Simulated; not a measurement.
# GaH3O2: molecular dynamics

Purpose: to follow the molecule's vibrations and see whether its bonds hold. The start is relaxed first. Runs: 150 steps of 0.5 fs under a Nosé-Hoover thermostat at 1000 K; 150 steps of 0.5 fs at constant energy, with velocities drawn for 700 K.

All numbers below are computed with an electronic-structure code (RKS PBE-D4/def2-SVP).

### Step 1. The system as given

Bond lengths: Ga1–H2 1.570 Å, Ga1–O3 1.790 Å, O3–H4 1.010 Å, Ga1–O5 1.790 Å, O5–H6 1.010 Å. Angles: H2–Ga1–O3 120.0°, H2–Ga1–O5 120.0°, O3–Ga1–O5 120.0°, Ga1–O3–H4 109.5°, Ga1–O5–H6 109.5°.

Structure file:

```xyz
6

Ga    0.0000    0.0000    0.0000
H     0.0000    0.0000    1.5700
O     1.5501    0.0000   -0.8950
H     1.8500   -0.9519   -1.0499
O    -1.5501    0.0000   -0.8950
H    -2.0598   -0.8467   -0.6865
```

### Step 2. Preparing the start

Input file input.yaml:

```yaml
crystal:
  periodic: [false, false, false]
  atoms:
    - { symbol: Ga, position_ang: [0.0, 0.0, 0.0] }
    - { symbol: H, position_ang: [0.0, 0.0, 1.57] }
    - { symbol: O, position_ang: [1.5501, 0.0, -0.895] }
    - { symbol: H, position_ang: [1.85, -0.9519, -1.0499] }
    - { symbol: O, position_ang: [-1.5501, 0.0, -0.895] }
    - { symbol: H, position_ang: [-2.0598, -0.8467, -0.6865] }
basis:
  gaussian: { orbitals: def2-SVP }
hamiltonian:
  xc: pbe
  dispersion: d4
relax:
  f_tol: 0.02
  max_steps: 40
```

Started as:

```
$ dft run input.yaml --threads 1 --pin off --max-ram 2048MiB --backend cpu --events-out ev --progress --plain --runs-dir out
```

The program printed, shortened:

```text
Warning: RAYON_NUM_THREADS=1 ignored (pool sized by the plan → 1); use --threads N
[...]
Functional definition: PBE
[...]
815 factors; their error is unknown
[...]
mean field -56499.45452924 eV, -2076.3166572438 hartree, gradient 3.8e-5 eV, S^2 0.000000; 0 other end points of the search recorded, 0 dependent functions left out
[...]
reference -56499.45456698 eV, -2076.3166586308 hartree; 25, 25 occupied and 50, 50 virtual orbitals, 815 factors
relax step   1: F+E_penalty+E_count = -56499.53426777 eV  Δ(F+E_penalty+E_count) = +0.000e0 eV  max|allowed force component| = 1.463e0 eV/Å  Δτ_max = 0.0000 Å  (25 SCF iters, accepted)
[...]
relax step   6: F+E_penalty+E_count = -56500.04684738 eV  Δ(F+E_penalty+E_count) = -1.792e-2 eV  max|allowed force component| = 4.739e-2 eV/Å  Δτ_max = 0.1271 Å  (29 SCF iters, accepted)
[...]
relax step   7: F+E_penalty+E_count = -56500.04837246 eV  Δ(F+E_penalty+E_count) = -1.525e-3 eV  max|allowed force component| = 1.025e-2 eV/Å  Δτ_max = 0.0282 Å  (23 SCF iters, accepted)
815 factors; their error is unknown
[...]
mean field -56499.96796017 eV, -2076.3355254826 hartree, gradient 8.3e-5 eV, S^2 0.000000; 1 other end points of the search recorded, 0 dependent functions left out
[...]
reference -56499.96799582 eV, -2076.3355267928 hartree; 25, 25 occupied and 50, 50 virtual orbitals, 815 factors
Total energy: -56500.04840811 eV, -2076.3384818899 hartree
Atom 0 at     0.041434    -0.170754     0.149662 Å, force     0.005741    -0.000921     0.001050 eV/Å
Atom 1 at    -0.131098     0.211754     1.653547 Å, force     0.005405    -0.001325    -0.009992 eV/Å
Atom 2 at     1.680401    -0.284615    -0.576337 Å, force    -0.008110    -0.000852     0.003989 eV/Å
Atom 3 at     1.628959    -0.536490    -1.517659 Å, force     0.002432     0.003083     0.001777 eV/Å
Atom 4 at    -1.271836    -0.538149    -1.033841 Å, force     0.004777    -0.000202     0.009274 eV/Å
Atom 5 at    -2.157660    -0.480347    -0.631772 Å, force    -0.010245     0.000216    -0.006098 eV/Å
Dipole moment:    -0.338500     0.000872     0.075332 e Å
```

It took 21 s on 1 thread of Arm Neoverse N1, shared host; peak memory 0.13 GiB.

Relaxation path:

```csv
step,energy from step 1 (eV),largest force component (eV/Å)
1,0.0000,1.4631
2,-0.0780,1.8962
3,-0.2566,0.6944
4,-0.3737,0.8380
5,-0.4947,0.2356
6,-0.5126,0.0474
7,-0.5141,0.0102
```

Step 1 is the start.

After: Bond lengths: Ga1–H2 1.561 Å, Ga1–O3 1.796 Å, O3–H4 0.976 Å, Ga1–O5 1.806 Å, O5–H6 0.975 Å. Angles: H2–Ga1–O3 120.4°, H2–Ga1–O5 126.9°, O3–Ga1–O5 112.7°, Ga1–O3–H4 111.0°, Ga1–O5–H6 112.2°.

### Step 3. Run 1

150 steps of 0.5 fs under a Nosé-Hoover thermostat at 1000 K, from the relaxed start.

Input file input.yaml:

```yaml
crystal:
  periodic: [false, false, false]
  atoms:
    - { symbol: Ga, position_ang: [0.041434, -0.170754, 0.149662] }
    - { symbol: H, position_ang: [-0.131098, 0.211754, 1.653547] }
    - { symbol: O, position_ang: [1.680401, -0.284615, -0.576337] }
    - { symbol: H, position_ang: [1.628959, -0.53649, -1.517659] }
    - { symbol: O, position_ang: [-1.271836, -0.538149, -1.033841] }
    - { symbol: H, position_ang: [-2.15766, -0.480347, -0.631772] }
basis:
  gaussian: { orbitals: def2-SVP }
hamiltonian:
  xc: pbe
  dispersion: d4
md:
  timestep: 0.5
  n_steps: 150
  ensemble: nvt_nose_hoover
  temperature: 1000.0
  initial_velocities: maxwell_boltzmann
  seed: 736150
  nose_hoover: { tau: 300.0, chain_length: 3 }
```

Started as:

```
$ dft run input.yaml --threads 1 --pin off --max-ram 2048MiB --backend cpu --events-out ev --progress --plain --runs-dir out
```

The program printed, shortened:

```text
Warning: RAYON_NUM_THREADS=1 ignored (pool sized by the plan → 1); use --threads N
[...]
Functional definition: PBE
[...]
815 factors; their error is unknown
[...]
mean field -56499.96796619 eV, -2076.3355257036 hartree, gradient 7.7e-5 eV, S^2 0.000000; 0 other end points of the search recorded, 0 dependent functions left out
[...]
reference -56499.96800177 eV, -2076.3355270113 hartree; 25, 25 occupied and 50, 50 virtual orbitals, 815 factors
md step     0: t =     0.00 fs  T =  1000.0 K  F+E_penalty+E_count = -56500.04837847 eV  E_kin = 0.517040 eV  conserved = -56499.53133848 eV  (24 SCF iters)
[...]
md step    19: t =     9.50 fs  T =   587.9 K  F+E_penalty+E_count = -56499.83428206 eV  E_kin = 0.303949 eV  conserved = -56499.53041320 eV  (26 SCF iters, 3 dispersion substeps)
[...]
md step    38: t =    19.00 fs  T =   443.4 K  F+E_penalty+E_count = -56499.75811208 eV  E_kin = 0.229262 eV  conserved = -56499.52917891 eV  (25 SCF iters, 3 dispersion substeps)
[...]
md step    57: t =    28.50 fs  T =   412.6 K  F+E_penalty+E_count = -56499.74047415 eV  E_kin = 0.213318 eV  conserved = -56499.52807185 eV  (25 SCF iters, 3 dispersion substeps)
[...]
md step    74: t =    37.00 fs  T =   406.0 K  F+E_penalty+E_count = -56499.73744541 eV  E_kin = 0.209911 eV  conserved = -56499.52911243 eV  (25 SCF iters, 3 dispersion substeps)
md step    75: t =    37.50 fs  T =   317.7 K  F+E_penalty+E_count = -56499.69056883 eV  E_kin = 0.164247 eV  conserved = -56499.52793921 eV  (25 SCF iters, 3 dispersion substeps)
```

### Step 4. More of the same log: dynamics from the start

Output, continued, shortened:

```text
md step    76: t =    38.00 fs  T =   252.5 K  F+E_penalty+E_count = -56499.65606312 eV  E_kin = 0.130558 eV  conserved = -56499.52715408 eV  (25 SCF iters, 3 dispersion substeps)
[...]
md step    94: t =    47.00 fs  T =   453.2 K  F+E_penalty+E_count = -56499.75876536 eV  E_kin = 0.234299 eV  conserved = -56499.52726414 eV  (25 SCF iters, 3 dispersion substeps)
[...]
md step   112: t =    56.00 fs  T =   336.3 K  F+E_penalty+E_count = -56499.69690944 eV  E_kin = 0.173882 eV  conserved = -56499.52730832 eV  (25 SCF iters, 3 dispersion substeps)
[...]
md step   130: t =    65.00 fs  T =   301.2 K  F+E_penalty+E_count = -56499.67761440 eV  E_kin = 0.155745 eV  conserved = -56499.52740142 eV  (25 SCF iters, 3 dispersion substeps)
[...]
md step   149: t =    74.50 fs  T =   489.5 K  F+E_penalty+E_count = -56499.77279451 eV  E_kin = 0.253089 eV  conserved = -56499.52727120 eV  (25 SCF iters, 3 dispersion substeps)
[...]
md step   150: t =    75.00 fs  T =   518.2 K  F+E_penalty+E_count = -56499.78779725 eV  E_kin = 0.267916 eV  conserved = -56499.52756023 eV  (26 SCF iters, 3 dispersion substeps)
Total energy: -56499.78783426 eV, -2076.3289059775 hartree
Atom 0 at     0.042142    -0.174718     0.176021 Å, force    -0.170341     0.086321    -1.117055 eV/Å
Atom 1 at    -0.324592     0.427297     1.559668 Å, force     0.225081    -0.041958     0.169068 eV/Å
Atom 2 at     1.652633    -0.262104    -0.639916 Å, force     0.266562    -1.365599    -1.498895 eV/Å
Atom 3 at     1.691084    -0.815890    -1.517733 Å, force    -0.412615     1.385117     2.146154 eV/Å
Atom 4 at    -1.241663    -0.562465    -1.069155 Å, force    -1.376285     0.874293     0.770836 eV/Å
Atom 5 at    -2.113473    -0.113677    -0.791428 Å, force     1.467599    -0.938173    -0.470109 eV/Å
Dipole moment:    -0.243566    -0.009265     0.148519 e Å
```

Run time: 6.1 min. Hardware: 1 thread of Arm Neoverse N1, shared host; peak memory 0.13 GiB.

### Step 5. Frames and traces

One step in 11; energies are changes from step 0:

```csv
time (fs),T (K),potential energy change (meV/atom),conserved energy change (meV/atom)
0.0,1000,0.0,0.00
5.5,792,18.0,0.06
11.0,283,62.5,0.70
16.5,282,62.6,0.70
22.0,492,44.2,0.36
27.5,584,36.2,0.16
33.0,414,51.1,0.37
38.5,234,67.0,0.74
44.0,569,37.9,0.36
49.5,705,26.1,0.16
55.0,503,43.9,0.36
60.5,308,61.1,0.63
66.0,326,59.7,0.65
71.5,613,34.7,0.22
75.0,518,43.4,0.63
```

time (fs), T (K) and a bar:
```
      0.0       1000 ##############################
      3.5        688 #################
      6.5        562 ############
     10.0        488 #########
     13.0        393 #####
     16.5        282 
     19.5        364 ####
     23.0        603 ##############
     26.0        497 #########
     29.5        304 #
     32.5        501 #########
     36.0        514 ##########
     39.0        271 
     42.5        445 #######
     45.5        670 ################
     49.0        630 ###############
     52.0        454 ########
     55.5        411 ######
     58.5        496 #########
     62.0        359 ####
     65.0        301 #
     68.5        564 ############
     71.5        613 ##############
     75.0        518 ##########
```

### Step 6. Positions and forces

Positions (Å) and forces (eV/Å):

```xyz
6
time_fs=9.5 T=588 dE=0.2141
Ga    0.023   -0.165    0.164    1.856    0.259    0.620
H    -0.335    0.292    1.635    0.305   -0.147   -0.171
O     1.706   -0.333   -0.639   -1.293    0.437    0.027
H     1.529   -0.236   -1.612    0.154   -0.229    0.687
O    -1.201   -0.524   -1.021   -1.862   -0.645   -1.070
H    -2.129   -0.740   -0.752    0.841    0.326   -0.093
6
time_fs=19.0 T=443 dE=0.2903
Ga    0.026   -0.157    0.183    1.313   -0.218   -0.668
H    -0.323    0.291    1.607    0.123    0.025    0.452
O     1.673   -0.361   -0.671   -1.170    0.882   -0.354
H     1.473   -0.069   -1.614    0.299   -0.593    1.079
O    -1.178   -0.531   -1.067   -2.047   -0.886   -0.128
H    -2.076   -0.896   -0.775    1.481    0.790   -0.380
6
time_fs=28.0 T=506 dE=0.2584
Ga    0.042   -0.151    0.196   -0.706   -0.247   -0.523
H    -0.174    0.245    1.724    0.080   -0.196   -0.462
O     1.597   -0.362   -0.666    0.412    0.704   -0.898
H     1.476   -0.112   -1.630    0.067   -0.529    1.119
O    -1.183   -0.551   -1.136   -1.268   -0.486    1.506
H    -2.052   -0.900   -0.735    1.414    0.755   -0.742
6
time_fs=37.5 T=318 dE=0.3578
Ga    0.051   -0.148    0.201   -2.000   -0.580   -1.111
H     0.008    0.104    1.698   -0.200    0.137    0.522
O     1.546   -0.341   -0.651    1.766    0.103   -2.553
H     1.438   -0.363   -1.666    0.079   -0.076    1.973
O    -1.177   -0.567   -1.167   -1.473   -0.090    2.084
H    -2.100   -0.773   -0.759    1.827    0.505   -0.916
6
time_fs=47.0 T=453 dE=0.2896
Ga    0.038   -0.152    0.195   -0.566   -0.387    0.196
H     0.042    0.021    1.778   -0.222    0.117   -0.495
O     1.583   -0.310   -0.667    0.170   -0.967   -2.263
H     1.342   -0.716   -1.592    0.600    1.034    2.035
O    -1.153   -0.567   -1.129   -2.263    0.197    0.943
H    -2.158   -0.559   -0.893    2.282    0.006   -0.416
6
time_fs=56.0 T=336 dE=0.3515
Ga    0.021   -0.160    0.189    1.691    0.005   -0.139
H    -0.096    0.053    1.698   -0.103    0.226    0.404
O     1.647   -0.286   -0.698   -1.410   -1.465   -0.895
H     1.366   -0.921   -1.465    0.766    1.496    1.378
O    -1.135   -0.558   -1.069   -3.174    0.266   -0.749
H    -2.136   -0.340   -0.980    2.231   -0.527    0.002
6
time_fs=65.5 T=291 dE=0.3763
Ga    0.021   -0.169    0.183    1.877    0.297    0.276
H    -0.293    0.225    1.688    0.260   -0.026   -0.342
O     1.673   -0.271   -0.696   -1.058   -1.596   -0.744
H     1.571   -0.951   -1.476    0.069    1.710    1.764
O    -1.163   -0.555   -1.045   -3.087    0.550   -0.853
H    -2.104   -0.165   -0.932    1.938   -0.934   -0.101
6
time_fs=75.0 T=518 dE=0.2606
Ga    0.042   -0.175    0.176   -0.170    0.086   -1.117
H    -0.325    0.427    1.560    0.225   -0.042    0.169
O     1.653   -0.262   -0.640    0.267   -1.366   -1.499
H     1.691   -0.816   -1.518   -0.413    1.385    2.146
O    -1.242   -0.562   -1.069   -1.376    0.874    0.771
H    -2.114   -0.114   -0.791    1.468   -0.938   -0.470
```

On run 1: Against a set 1000 K the second half averages 481 K with a spread of 121 K; 46 meV/atom has gone into potential energy, and a thermostat that acts over some 300 fs has not made it up in 75 fs. The conserved energy strays from its start by at most 0.87 meV/atom, 2.1 % of the mean kinetic energy, fair for a step of 0.5 fs. The bonding pattern survives the run.

[end of part 1 of 2]
